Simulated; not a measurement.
# CrSBr: the cost of one run

Method: DFT PBE+U (U_eff = 3.7 eV on Cr 3d), scalar-relativistic, plane waves, PAW.

The runs add the D3(BJ) dispersion term to the functional named.

### Step 1. Starting point

Symmetry: Pmmn, No. 59, orthorhombic system. The conventional cell has a = 3.565 Å, b = 4.769 Å, c = 7.907 Å, α = 90.00°, β = 90.00°, γ = 90.00°. Around Cr (site symmetry mm2) lie 4 S at 2.41 to 2.42 Å and 2 Br at 2.52 Å. S (site symmetry mm2) has 4 Cr at 2.41 to 2.42 Å as nearest neighbours. Around Br (site symmetry mm2) lie 2 Cr at 2.52 Å.

As a file:

```
CELL_PARAMETERS angstrom
3.56471 0.00000 0.00000
0.00000 4.76879 0.00000
0.00000 0.00000 7.90672
ATOMIC_POSITIONS crystal
Cr 0.50000 0.00000 0.87005
Cr 0.00000 0.50000 0.12995
S 0.50000 0.50000 0.92409
S 0.00000 0.00000 0.07591
Br 0.00000 0.00000 0.64408
Br 0.50000 0.50000 0.35592
```

An earlier run at PBE+U (U_eff = 3.7 eV on Cr 3d) left this cell at 22.402 Å³/atom and -0.01 GPa (6×4×2 mesh).

### Step 2. Coarse mesh, to find the state of the open shells

Input file input.yaml:

```yaml
crystal:
  lattice:
    - [3.5647095632, 0.0, 0.0]
    - [0.0, 4.7687886745, 0.0]
    - [0.0, 0.0, 7.906717465]
  atoms:
    - { symbol: Cr, position: [0.5, 0.0, 0.8700537183], spin: 3.0 }
    - { symbol: Cr, position: [0.0, 0.5, 0.1299462817], spin: -3.0 }
    - { symbol: S, position: [0.5, 0.5, 0.9240913269] }
    - { symbol: S, position: [0.0, 0.0, 0.0759086731] }
    - { symbol: Br, position: [0.0, 0.0, 0.6440787696] }
    - { symbol: Br, position: [0.5, 0.5, 0.3559212304] }
basis:
  ecutwfc: 300
  ecutrho_ratio: 4
kpoints:
  mp_grid: { grid: [4, 3, 2] }
hamiltonian:
  xc: pbe
  hubbard: { sites: [{ species: Cr, l: d, u_eff: 3.7 }] }
  dispersion: d3bj
scf:
  occupations: { method: gaussian, width: 0.05 }
output:
  forces: true
  stress: true
  eigenvalues: true
  populations: true
  hubbard: { sites: [{ species: Cr, l: d }] }
magnetization:
  spin_polarized: true
```

On the command line:

```
$ dft run input.yaml --threads 4 --pin off --max-ram 10240MiB --backend cpu --events-out ev --progress --plain --runs-dir out
```

**Question.** How long does this run take on 4 threads of Arm Neoverse V1, shared host, and how much memory does it need?

About 4.8 s, with a peak of 0.42 GiB.
